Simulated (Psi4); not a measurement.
# BH2SOF (SMILES OB(F)S), step by step, part 3 of 3

Psi4 1.11.

### 6 Results

The summary covers parts 1 to 3.

```
                                                               quantity          value
                        run 1, PBE0-D4/cc-pVDZ: total energy at the end  -599.12279 Eh
                                  run 1, PBE0-D4/cc-pVDZ: dipole moment         1.51 D
                                    run 1, PBE0-D4/cc-pVDZ: HOMO energy       -7.70 eV
                                    run 1, PBE0-D4/cc-pVDZ: LUMO energy        0.87 eV
                                  run 1, PBE0-D4/cc-pVDZ: HOMO–LUMO gap        8.57 eV
                              run 1, PBE0-D4/cc-pVDZ: dispersion energy   -7.98 kJ/mol
                                    doublet cation, run 2: total energy  -598.74416 Eh
              doublet cation, run 2: HOMO energy (highest over α and β)      -16.25 eV
               doublet cation, run 2: LUMO energy (lowest over α and β)      -12.79 eV
                               doublet cation, run 2: dispersion energy   -6.85 kJ/mol
                                            doublet cation, run 2: ⟨S²⟩          0.756
                         doublet cation, run 3: total energy at the end  -598.75402 Eh
              doublet cation, run 3: HOMO energy (highest over α and β)      -16.51 eV
               doublet cation, run 3: LUMO energy (lowest over α and β)      -12.21 eV
                               doublet cation, run 3: dispersion energy   -6.84 kJ/mol
                                            doublet cation, run 3: ⟨S²⟩          0.755
                                   run 4, PBE0-D4/cc-pVDZ: total energy  -599.11097 Eh
                                  run 4, PBE0-D4/cc-pVDZ: dipole moment         2.69 D
                                    run 4, PBE0-D4/cc-pVDZ: HOMO energy       -7.10 eV
                                    run 4, PBE0-D4/cc-pVDZ: LUMO energy        0.99 eV
                                  run 4, PBE0-D4/cc-pVDZ: HOMO–LUMO gap        8.09 eV
                              run 4, PBE0-D4/cc-pVDZ: dispersion energy   -7.97 kJ/mol
adiabatic ionisation energy (to the doublet cation, no zero-point term)      10.035 eV
```

What this shows: The adiabatic ionisation energy (to the doublet cation, no zero-point term) is 10.03 eV (968 kJ/mol). The optimisation (run 1, PBE0-D4/cc-pVDZ) took 6 steps and changed the energy by -0.045 eV. The optimisation (doublet cation, run 3) took 6 steps and changed the energy by -0.268 eV.

Timing: 4 timed runs behind this (inputs of 6 atoms) took 4.8 to 32 s of wall time each, on one thread of Intel Xeon 6975P-C (Granite Rapids). Launch command of the longest: `psi4 -n 1 calc.in calc.out`. The hosts were shared, so the times are rough.
